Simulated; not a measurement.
**CdH6: what a guessed cell relaxes into**

The task: take a trial cell of CdH6 to zero force and stress.

Computed with an electronic-structure code (DFT PBE, scalar-relativistic, plane waves, PAW, unless a step's input says otherwise).

## (1) Starting point

It takes space group F-43m (No. 216, cubic). Conventional cell: a = 6.378 Å, b = 6.378 Å, c = 6.378 Å, α = 90.00°, β = 90.00°, γ = 90.00°. Cd (site symmetry -43m) is surrounded by 12 H at 2.29 Å. H (site symmetry 2mm) has 4 H at 1.71 Å and 2 Cd at 2.29 Å in its first shell of neighbours.

Coordinates:

```xyz
7
Lattice="0.0000 3.1888 3.1888 3.1888 0.0000 3.1888 3.1888 3.1888 0.0000" Properties=species:S:1:pos:R:3 pbc="T T T"
Cd    3.1888    3.1888    3.1888
H     2.8005    1.5944    1.5944
H     0.3883    1.5944    1.5944
H     1.5944    2.8005    1.5944
H     1.5944    0.3883    1.5944
H     1.5944    1.5944    2.8005
H     1.5944    1.5944    0.3883
```

A structure generator made this guess: random cell by space group and Wyckoff sites (F-43m, No. 216). The dimensions are guesses.

## (2) The guess as it stands, on a coarse mesh

Contents of input.yaml:

```yaml
crystal:
  lattice:
    - [0.0, 3.18879194, 3.18879194]
    - [3.18879194, 0.0, 3.18879194]
    - [3.18879194, 3.18879194, 0.0]
  atoms:
    - { symbol: Cd, position: [0.5, 0.5, 0.5] }
    - { symbol: H, position: [0.06088788, 0.43911212, 0.43911212] }
    - { symbol: H, position: [0.43911212, 0.06088788, 0.06088788] }
    - { symbol: H, position: [0.43911212, 0.06088788, 0.43911212] }
    - { symbol: H, position: [0.06088788, 0.43911212, 0.06088788] }
    - { symbol: H, position: [0.43911212, 0.43911212, 0.06088788] }
    - { symbol: H, position: [0.06088788, 0.06088788, 0.43911212] }
basis:
  ecutwfc: 420
kpoints:
  mp_grid: { grid: [6, 6, 6] }
hamiltonian:
  xc: pbe
scf:
  occupations: { method: gaussian, width: 0.1 }
  lower_state_search: "off"
output:
  forces: true
  stress: true
  eigenvalues: true
```

The run is started by

```bash
> dft run input.yaml --threads 1 --pin off --max-ram 2560MiB --backend cpu --events-out ev --progress --plain --runs-dir out
```

Output, cut to the lines that bear on the results:

```text
Warning: RAYON_NUM_THREADS=1 ignored (pool sized by the plan → 1); use --threads N
[...]
Pseudopotentials: kind: paw
Pseudopotential: Cd, paw, valence charge 20, recommended cutoff 420 eV (normal), Cd.paw
Pseudopotential: H, paw, valence charge 1, recommended cutoff 420 eV (normal), H.paw
Functional definition: PBE
[...]
Crystal: 7 atoms, lattice volume = 64.850 Å³
Basis set: ecut = 420 eV, 1243 PW (Γ), exchange–correlation on 64×64×64 points (8 copies of the dense FFT grid, shifted against one another)
Bands: 20, of which v1, the nominal top of the filled ones, is band 13 counted from 1 (12 counted from 0)
Symmetry: 24 space group operations
Space group: F-43m (ITA 216), of the structure as read, at distance tolerance 4.0e-5 Å
k-points: 16 of 216 (time reversal used)
[...]
SCF iter   1: F=—  HF=-8343.059415 eV  |F-HF|=—  |Δ(HF+E_count)|=         —  Δρ=7.39e-3  dr2=9.07e-2  ethr=1.77e-3  ⟨swp⟩=5.6  Hψ=1384  notcnv=0
[...]
SCF iter   7: F=-8343.036522 eV  HF=-8343.036522 eV  |F-HF|=4.91e-10  |Δ(HF+E_count)|=   1.01e-7  Δρ=2.01e-6  dr2=1.89e-9  ethr=2.21e-10  ⟨swp⟩=2.4  Hψ=1112  notcnv=0
[...]
SCF converged after 7 iterations
Free energy (F): -8343.036522 eV
[...]
E sigma→0 (E₀):  -8343.036462 eV
Entropy (-TS):   -0.000120 eV (-0.017 meV/atom)
Fermi energy:    3.246663 eV
[...]
--- Forces (eV/Å), atoms counted from 1 ---
  atom   1  Cd    -0.00000000     0.00000000     0.00000000
  atom   2  H     -0.90445987     0.00000000     0.00000000
  atom   3  H      0.90445987    -0.00000000     0.00000000
  atom   4  H     -0.00000000    -0.90445987     0.00000000
  atom   5  H      0.00000000     0.90445987    -0.00000000
  atom   6  H     -0.00000000     0.00000000    -0.90445987
  atom   7  H      0.00000000    -0.00000000     0.90445987
[...]
--- Stress (GPa, compression-positive) ---
      -10.526662       0.000000      -0.000000
        0.000000     -10.526662       0.000000
        0.000000       0.000000     -10.526662
  P = ⅓ Tr σ = -10.5267 GPa (-105.267 kbar)
--- Band table (eV; the first three rows and the last of 16) ---
  k-point 0: bands = ["-98.8518", "-59.9035", "-59.9035", "-59.9035", "-5.8005", "-4.9574", "-4.9574", "-4.9574", "-4.7420", "-4.7420", "3.0862", "3.0862", "3.0862", "6.2776", "6.8227", "6.8227", "8.4284", "8.4284", "8.4284"]
[...]
```

Run time: 3.9 s. Hardware: 1 thread of Intel Xeon at 2.50GHz (Skylake/Cascade Lake), shared host; peak memory 0.33 GiB.

The probe gives pressure -10.5 GPa, largest force 0.90 eV/Å, gap on this mesh 0.32 eV. A cheap, loose relaxation comes first.

## (3) Rough relaxation on the coarse mesh

Changes to input.yaml since step 2:

```diff
@@ -26 +26,6 @@
   eigenvalues: true
+relax:
+  adjacent_minimum: "off"
+  f_tol: 0.04
+  max_steps: 70
+  cell: { stress_tol: 0.4 }
```

The run is started by

```bash
> dft run input.yaml --threads 1 --pin off --max-ram 2560MiB --backend cpu --events-out ev --progress --plain --runs-dir out
```

Output:

```text
Warning: RAYON_NUM_THREADS=1 ignored (pool sized by the plan → 1); use --threads N
Engine: dft, x86_64-unknown-linux-gnu
[... 4 set-up lines as earlier in the session ...]
  parameter kappa = 0.804
  parameter beta = 0.06672455060314922
  exchange = pbe_x(kappa = kappa, mu = beta*pi^2/3)
  correlation = pbe_c(beta = beta)
Crystal: 7 atoms, lattice volume = 64.850 Å³
Basis set: ecut = 420 eV, 1243 PW (Γ), exchange–correlation on 64×64×64 points (8 copies of the dense FFT grid, shifted against one another)
Bands: 20, of which v1, the nominal top of the filled ones, is band 13 counted from 1 (12 counted from 0)
[... 2 set-up lines as earlier in the session ...]
k-points: 16 of 216 (time reversal used)
Non-local potential: Cd, projectors of the file, l = 0: 3, l = 1: 2, l = 2: 2, l = 3: 1
Non-local potential: H, projectors of the file, l = 0: 2, l = 1: 1
PAW form: soft (Blöchl's): semilocal exchange-correlation on the pseudo side does not see the compensation charge
PAW one-centre angular grid: Cd, 590 points (default); XC on 64 Gauss nodes
PAW one-centre angular grid: H, 110 points (default); XC on 64 Gauss nodes
Initial density: superposition of atomic densities (neutral atoms: chi_scale 0, normalization atom), corrected by the library's trained network
Initial wavefunctions: pseudopotential atomic-orbital guess
Functional: x = pbe(κ = 0.804, μ = 0.2195149727645171), c = pbe(β = 0.06672455060314922)
SCF iter   1: F=—  HF=-8343.059415 eV  |F-HF|=—  |Δ(HF+E_count)|=         —  Δρ=7.39e-3  dr2=9.07e-2  ethr=1.77e-3  ⟨swp⟩=5.6  Hψ=1384  notcnv=0
preconditioner: auto → none  [insulator: Δε(μ)=0.404 eV  Ē_g=12.188 eV  σ=0.100 eV  W_gap=1.00  n_scr=14 (ndim 8)  ℏωp=19.6 eV  f_vac=0.042  D(μ)=0.01/eV (n_scr^D=0)  ε∞_Penn≈3.6]
SCF iter   2: F=—  HF=-8343.035170 eV  |F-HF|=—  |Δ(HF+E_count)|=   2.42e-2  Δρ=2.14e-3  dr2=6.49e-3  ethr=3.49e-4  ⟨swp⟩=2.0  Hψ=534  notcnv=0  defer=27
SCF iter   3: F=—  HF=-8343.036151 eV  |F-HF|=—  |Δ(HF+E_count)|=   9.81e-4  Δρ=8.22e-4  dr2=3.89e-4  ethr=2.49e-5  ⟨swp⟩=2.0  Hψ=401  notcnv=0  defer=27
SCF iter   4: F=—  HF=-8343.036522 eV  |F-HF|=—  |Δ(HF+E_count)|=   3.71e-4  Δρ=4.58e-4  dr2=1.16e-4  ethr=1.49e-6  ⟨swp⟩=2.0  Hψ=484  notcnv=0  defer=27
SCF iter   5: F=—  HF=-8343.036512 eV  |F-HF|=—  |Δ(HF+E_count)|=   9.56e-6  Δρ=8.52e-5  dr2=3.98e-6  ethr=4.47e-7  ⟨swp⟩=2.4  Hψ=479  notcnv=0  defer=27
SCF iter   6: F=—  HF=-8343.036522 eV  |F-HF|=—  |Δ(HF+E_count)|=   9.60e-6  Δρ=1.17e-5  dr2=5.76e-8  ethr=3.85e-10  ⟨swp⟩=7.3  Hψ=1605  notcnv=0
SCF iter   7: F=-8343.036522 eV  HF=-8343.036522 eV  |F-HF|=4.97e-10  |Δ(HF+E_count)|=   1.01e-7  Δρ=2.01e-6  dr2=1.88e-9  ethr=2.22e-10  ⟨swp⟩=3.0  Hψ=1239  notcnv=0
SCF 1 converged in 7 iterations: F = -8343.036522 eV  dr2 = 1.88e-9
relax step   1: F+E_penalty+E_count = -8343.03652211 eV  Δ(F+E_penalty+E_count) = +0.000e0 eV  max|allowed force component| = 9.045e-1 eV/Å  Δτ_max = 0.0000 Å  P = -10.527 GPa  Ω = 64.850 Å³  (7 SCF iters, dr2 threshold 1.00e-7 eV, accepted)
Crystal: 7 atoms, lattice volume = 55.823 Å³
Basis set: ecut = 420 eV, 1067 PW (Γ), exchange–correlation on 64×64×64 points (8 copies of the dense FFT grid, shifted against one another)
Initial density: handed on by an earlier stage of this run
Initial wavefunctions: those handed on with the density
iter 1 solved again at ethr=1.19e-3 eV; its pass at ethr=3.10e-3 eV (dr2=3.10e-1 eV) is discarded
SCF iter   1: F=—  HF=-8344.134263 eV  |F-HF|=—  |Δ(HF+E_count)|=         —  Δρ=1.83e-2  dr2=3.12e-1  ethr=1.19e-3  ⟨swp⟩=1.2  Hψ=1805  notcnv=0
preconditioner: auto → none  [insulator: Δε(μ)=1.459 eV  Ē_g=13.252 eV  σ=0.100 eV  W_gap=1.00  n_scr=14 (ndim 8)  ℏωp=21.1 eV  f_vac=0.052  D(μ)=0.00/eV (n_scr^D=0)  ε∞_Penn≈3.5]
SCF iter   2: F=—  HF=-8344.026430 eV  |F-HF|=—  |Δ(HF+E_count)|=   1.08e-1  Δρ=3.96e-3  dr2=9.17e-3  ethr=1.19e-3  ⟨swp⟩=2.1  Hψ=490  notcnv=0
SCF iter   3: F=—  HF=-8344.024564 eV  |F-HF|=—  |Δ(HF+E_count)|=   1.87e-3  Δρ=1.96e-3  dr2=1.12e-3  ethr=3.53e-5  ⟨swp⟩=2.9  Hψ=716  notcnv=0
SCF iter   4: F=—  HF=-8344.024444 eV  |F-HF|=—  |Δ(HF+E_count)|=   1.20e-4  Δρ=6.45e-4  dr2=1.19e-4  ethr=4.29e-6  ⟨swp⟩=2.8  Hψ=526  notcnv=0
SCF iter   5: F=—  HF=-8344.024501 eV  |F-HF|=—  |Δ(HF+E_count)|=   5.69e-5  Δρ=6.80e-5  dr2=1.43e-6  ethr=4.56e-7  ⟨swp⟩=2.0  Hψ=386  notcnv=0
SCF iter   6: F=-8344.024502 eV  HF=-8344.024502 eV  |F-HF|=2.45e-8  |Δ(HF+E_count)|=   7.82e-7  Δρ=1.15e-5  dr2=5.14e-8  ethr=2.69e-9  ⟨swp⟩=7.5  Hψ=1445  notcnv=0
SCF 2 converged in 6 iterations: F = -8344.024502 eV  dr2 = 5.14e-8
relax step   2: F+E_penalty+E_count = -8344.02450188 eV  Δ(F+E_penalty+E_count) = -9.880e-1 eV  max|allowed force component| = 9.135e-2 eV/Å  Δτ_max = 0.1671 Å  P = -1.056 GPa  Ω = 55.823 Å³  energy of the carried Pulay correction = +9.740e-3 eV  (6 SCF iters, dr2 threshold 7.00e-7 eV, accepted)
Crystal: 7 atoms, lattice volume = 55.001 Å³
iter 1 solved again at ethr=2.37e-5 eV; its pass at ethr=3.10e-3 eV (dr2=6.16e-3 eV) is discarded
SCF iter   1: F=—  HF=-8344.029181 eV  |F-HF|=—  |Δ(HF+E_count)|=         —  Δρ=2.67e-3  dr2=6.35e-3  ethr=2.37e-5  ⟨swp⟩=1.1  Hψ=1684  notcnv=0
preconditioner: auto → none  [insulator: Δε(μ)=1.325 eV  Ē_g=13.466 eV  σ=0.100 eV  W_gap=1.00  n_scr=14 (ndim 8)  ℏωp=21.2 eV  f_vac=0.072  D(μ)=0.00/eV (n_scr^D=0)  ε∞_Penn≈3.5]
SCF iter   2: F=—  HF=-8344.026950 eV  |F-HF|=—  |Δ(HF+E_count)|=   2.23e-3  Δρ=5.71e-4  dr2=1.70e-4  ethr=2.37e-5  ⟨swp⟩=2.0  Hψ=402  notcnv=0
SCF iter   3: F=—  HF=-8344.026919 eV  |F-HF|=—  |Δ(HF+E_count)|=   3.10e-5  Δρ=2.94e-4  dr2=2.32e-5  ethr=6.52e-7  ⟨swp⟩=2.2  Hψ=498  notcnv=0
SCF iter   4: F=—  HF=-8344.026917 eV  |F-HF|=—  |Δ(HF+E_count)|=   2.73e-6  Δρ=1.01e-4  dr2=2.32e-6  ethr=8.91e-8  ⟨swp⟩=2.7  Hψ=565  notcnv=0
SCF iter   5: F=-8344.026918 eV  HF=-8344.026918 eV  |F-HF|=4.03e-8  |Δ(HF+E_count)|=   1.52e-6  Δρ=1.38e-5  dr2=3.47e-8  ethr=2.69e-9  ⟨swp⟩=5.4  Hψ=1341  notcnv=0
SCF 3 converged in 5 iterations: F = -8344.026918 eV  dr2 = 3.47e-8
relax step   3: F+E_penalty+E_count = -8344.02691816 eV  Δ(F+E_penalty+E_count) = -2.416e-3 eV  max|allowed force component| = 9.534e-2 eV/Å  Δτ_max = 0.0182 Å  P = +0.531 GPa  Ω = 55.001 Å³  energy of the carried Pulay correction = +1.070e-2 eV  (5 SCF iters, dr2 threshold 7.00e-7 eV, accepted)
Crystal: 7 atoms, lattice volume = 55.177 Å³
iter 1 solved again at ethr=4.28e-6 eV; its pass at ethr=3.10e-3 eV (dr2=1.11e-3 eV) is discarded
SCF iter   1: F=—  HF=-8344.030120 eV  |F-HF|=—  |Δ(HF+E_count)|=         —  Δρ=1.17e-3  dr2=1.16e-3  ethr=4.28e-6  ⟨swp⟩=1.5  Hψ=1457  notcnv=0
preconditioner: auto → none  [insulator: Δε(μ)=1.210 eV  Ē_g=13.429 eV  σ=0.100 eV  W_gap=1.00  n_scr=14 (ndim 8)  ℏωp=21.2 eV  f_vac=0.073  D(μ)=0.00/eV (n_scr^D=0)  ε∞_Penn≈3.5]
SCF iter   2: F=—  HF=-8344.029717 eV  |F-HF|=—  |Δ(HF+E_count)|=   4.03e-4  Δρ=2.56e-4  dr2=2.78e-5  ethr=4.28e-6  ⟨swp⟩=2.0  Hψ=400  notcnv=0
SCF iter   3: F=—  HF=-8344.029679 eV  |F-HF|=—  |Δ(HF+E_count)|=   3.80e-5  Δρ=1.25e-4  dr2=3.92e-6  ethr=2.69e-9  ⟨swp⟩=6.9  Hψ=1510  notcnv=0
SCF iter   4: F=-8344.029679 eV  HF=-8344.029679 eV  |F-HF|=2.04e-7  |Δ(HF+E_count)|=   1.15e-7  Δρ=4.52e-5  dr2=5.81e-7  ethr=2.69e-9  ⟨swp⟩=5.0  Hψ=1301  notcnv=0
SCF 4 converged in 4 iterations: F = -8344.029679 eV  dr2 = 5.81e-7
relax step   4: F+E_penalty+E_count = -8344.02967888 eV  Δ(F+E_penalty+E_count) = -2.761e-3 eV  max|allowed force component| = 2.512e-3 eV/Å  Δτ_max = 0.0099 Å  P = -0.078 GPa  Ω = 55.177 Å³  energy of the carried Pulay correction = +1.049e-2 eV  (4 SCF iters, dr2 threshold 7.00e-7 eV, accepted)
Basis set: ecut = 420 eV, 1067 PW (Γ), exchange–correlation on 60×60×60 points (8 copies of the dense FFT grid, shifted against one another)
Initial wavefunctions: pseudopotential atomic-orbital guess (no wavefunctions were taken with the density)
iter 1 solved again at ethr=8.06e-8 eV; its pass at ethr=3.10e-3 eV (dr2=2.09e-5 eV) is discarded
SCF iter   1: F=—  HF=-8344.019863 eV  |F-HF|=—  |Δ(HF+E_count)|=         —  Δρ=5.15e-4  dr2=1.77e-5  ethr=8.06e-8  ⟨swp⟩=3.1  Hψ=2184  notcnv=0
preconditioner: auto → none  [insulator: Δε(μ)=1.226 eV  Ē_g=13.429 eV  σ=0.100 eV  W_gap=1.00  n_scr=14 (ndim 8)  ℏωp=21.2 eV  f_vac=0.074  D(μ)=0.00/eV (n_scr^D=0)  ε∞_Penn≈3.5]
SCF iter   2: F=—  HF=-8344.019929 eV  |F-HF|=—  |Δ(HF+E_count)|=   6.66e-5  Δρ=2.51e-4  dr2=4.93e-6  ethr=6.82e-8  ⟨swp⟩=2.0  Hψ=464  notcnv=0
SCF iter   3: F=—  HF=-8344.019952 eV  |F-HF|=—  |Δ(HF+E_count)|=   2.22e-5  Δρ=8.06e-5  dr2=1.93e-6  ethr=1.89e-8  ⟨swp⟩=2.0  Hψ=464  notcnv=0
SCF iter   4: F=—  HF=-8344.019950 eV  |F-HF|=—  |Δ(HF+E_count)|=   1.64e-6  Δρ=1.09e-5  dr2=1.27e-8  ethr=7.41e-9  ⟨swp⟩=2.3  Hψ=482  notcnv=0
SCF iter   5: F=-8344.019950 eV  HF=-8344.019950 eV  |F-HF|=2.96e-10  |Δ(HF+E_count)|=   4.85e-8  Δρ=8.92e-7  dr2=1.37e-10  ethr=1.72e-11  ⟨swp⟩=4.1  Hψ=954  notcnv=0
SCF 5 converged in 5 iterations: F = -8344.019950 eV  dr2 = 1.37e-10
relax step   5: F+E_penalty+E_count = -8344.01994999 eV  Δ(F+E_penalty+E_count) = +9.729e-3 eV  max|allowed force component| = 6.145e-4 eV/Å  Δτ_max = 0.0000 Å  P = -0.153 GPa  Ω = 55.177 Å³  stress off target by 1.53e-1 GPa  SCF on the basis re-selected at this cell (its energy is not comparable with the rows above)  (5 SCF iters)
basis re-selected at this cell: Δ(F+E_penalty+E_count) = +9.729e-3 eV, ΔP = -0.076 GPa vs the last step (what re-selecting the basis moved, of the pressure what is left beyond the Pulay correction that the steps carried, after the strain that the cell walked since its last selection, with what the two solves' SCF thresholds leave and, on support functions, any second-order correction that the steps lacked; it is no measure of the basis error at this ecutwfc). The dense FFT grid was sized anew with the basis: this SCF ran on 30×30×30 points, the steps before it on 32×32×32, so part of this shift can come from that change (see relax.cell in the input reference). This SCF's stress stands 1.53e-1 GPa from its target on what of the cell is left free (relax.cell.stress_tol is 4.00e-1 GPa) and its largest allowed force component is 6.14e-4 eV/Å (relax.f_tol is 4.00e-2 eV/Å): within both
SCF converged after 5 iterations
Free energy (F): -8344.019950 eV
Harris-Foulkes:  -8344.019950 eV  (|F-HF|=2.96e-10)
Internal energy: -8344.019950 eV  (E = F + TS)
E sigma→0 (E₀):  -8344.019950 eV
Fermi energy:    5.222509 eV
--- Per-component energies (eV) ---
  E_band       = -575.848637
  E_kinetic    = 580.306481
  E_local      = -4136.060060  (includes V_loc(G=0)·N_el)
  E_nonlocal   = 40.802218
  E_hartree    = 1885.112966
  E_xc         = -228.704542
  E_vxc        = -289.077043  (∫ρ·V_xc dr)
  E_paw        = -4085.074796  (= ΣΔE_a)
  E_vpaw       = -542.040153  (= ΣTr[D̂ρ^β])
  E_aug_tail   = -0.005726  (compensation charges beyond the density's cutoff)
  E_ewald      = -2400.396491
  E_smearing   = -0.000000  (= −TS)
  E_closure    = -0.000000  (closes the sum)
  Σ components = -8344.019950   (vs F -8344.019950, Δ=0.00e0)
--- Forces (eV/Å), atoms counted from 1 ---
  atom   1  Cd    -0.00000000     0.00000000     0.00000000
  atom   2  H      0.00061446     0.00000000    -0.00000000
  atom   3  H     -0.00061446     0.00000000     0.00000000
  atom   4  H     -0.00000000     0.00061446     0.00000000
  atom   5  H      0.00000000    -0.00061446    -0.00000000
  atom   6  H     -0.00000000    -0.00000000     0.00061446
  atom   7  H     -0.00000000     0.00000000    -0.00061446
  max |Σ_I F_I| component: 6.29e-17 eV/Å
--- Stress (GPa, compression-positive) ---
       -0.153310       0.000000       0.000000
        0.000000      -0.153310       0.000000
        0.000000       0.000000      -0.153310
  P = ⅓ Tr σ = -0.1533 GPa (-1.533 kbar)
--- Band table (eV; the first three rows and the last of 16) ---
  k-point 0: bands = ["-97.3025", "-58.3627", "-58.3627", "-58.3627", "-6.6935", "-3.5862", "-3.5862", "-3.5862", "-3.2469", "-3.2469", "4.6090", "4.6090", "4.6090", "6.0173", "10.5519", "10.5519", "10.6164", "10.6164", "10.6164", "14.5765"]
  k-point 1: bands = ["-97.3025", "-58.3628", "-58.3627", "-58.3627", "-6.5438", "-3.5472", "-3.5472", "-3.5036", "-3.2407", "-3.2407", "2.9284", "4.3756", "4.3756", "7.0737", "9.7032", "9.7032", "10.6469", "11.6425", "11.6425", "14.8641"]
  k-point 2: bands = ["-97.3025", "-58.3630", "-58.3627", "-58.3627", "-6.2405", "-3.4908", "-3.4908", "-3.2013", "-3.2013", "-3.1570", "0.8213", "3.9554", "3.9554", "7.3751", "8.9005", "8.9005", "12.0772", "13.3414", "13.3414", "13.8032"]
  k-point 15: bands = ["-97.3025", "-58.3630", "-58.3629", "-58.3628", "-5.9116", "-3.3921", "-3.3243", "-3.2215", "-3.1724", "-2.5168", "0.3740", "1.8748", "2.1223", "7.1102", "9.3749", "9.6674", "12.9900", "14.3309", "15.7383", "17.0121"]
--- Relaxed structure (4 steps of the walk, 4 accepted, 1 SCFs on fresh bases) ---
  F+E_penalty+E_count = -8344.01994999 eV   max|allowed force component| = 6.145e-4 eV/Å   (the final SCF, on the basis selected at the relaxed cell)
  cell:  # Å, volume = 55.1775 Å³
    - [6.607965586879452e-34, 3.0216488473380148, 3.0216488473380148]
    - [3.021648847338015, 6.162170539309474e-34, 3.0216488473380148]
    - [3.021648847338015, 3.0216488473380148, 5.031633156331917e-34]
  atoms:
    - { symbol: Cd, position: [0.5, 0.5, 0.5] }
    - { symbol: H, position: [0.0883841922331865, 0.4116158077668135, 0.4116158077668135] }
    - { symbol: H, position: [0.41161580776681345, 0.08838419223318655, 0.08838419223318655] }
    - { symbol: H, position: [0.4116158077668135, 0.0883841922331865, 0.4116158077668135] }
    - { symbol: H, position: [0.08838419223318653, 0.4116158077668135, 0.0883841922331865] }
    - { symbol: H, position: [0.4116158077668135, 0.4116158077668135, 0.0883841922331865] }
    - { symbol: H, position: [0.08838419223318653, 0.08838419223318653, 0.4116158077668135] }
```

Run time: 17 s. Hardware: 1 thread of Intel Xeon at 2.50GHz (Skylake/Cascade Lake), shared host; peak memory 0.35 GiB.

Step by step:

```
step  E - E(step 1) (eV/cell)  largest force component (eV/Å)  pressure (GPa)  volume (Å³)
   1                   0.0000                          0.9045          -10.53        64.85
   2                  -0.9880                          0.0914           -1.06        55.82
   3                  -0.9904                          0.0953            0.53        55.00
   4                  -0.9932                          0.0025           -0.08        55.18
   5                  -0.9834                          0.0006           -0.15        55.18
```

Step 1 is the start. Step 5 repeats the geometry before it on a plane-wave basis chosen anew for that cell, so its energy need not be comparable with the rows above.

Lengths and angles in the start's conventional setting:

|  | before | after | change |
| --- | --- | --- | --- |
| a (Å) | 6.378 | 6.043 | -5.2 % |
| b (Å) | 6.378 | 6.043 | -5.2 % |
| c (Å) | 6.378 | 6.043 | -5.2 % |
| volume (Å³/atom) | 9.26 | 7.88 | -14.9 % |
| shortest distance (Å) | 1.706 | 1.381 | -19.0 % |
| space group (0.01 Å) | F-43m | F-43m | same |

Forces and stress were held to the start's 24 operations: a distortion of lower symmetry was not tested.

(Part 1 of 2 ends here.)
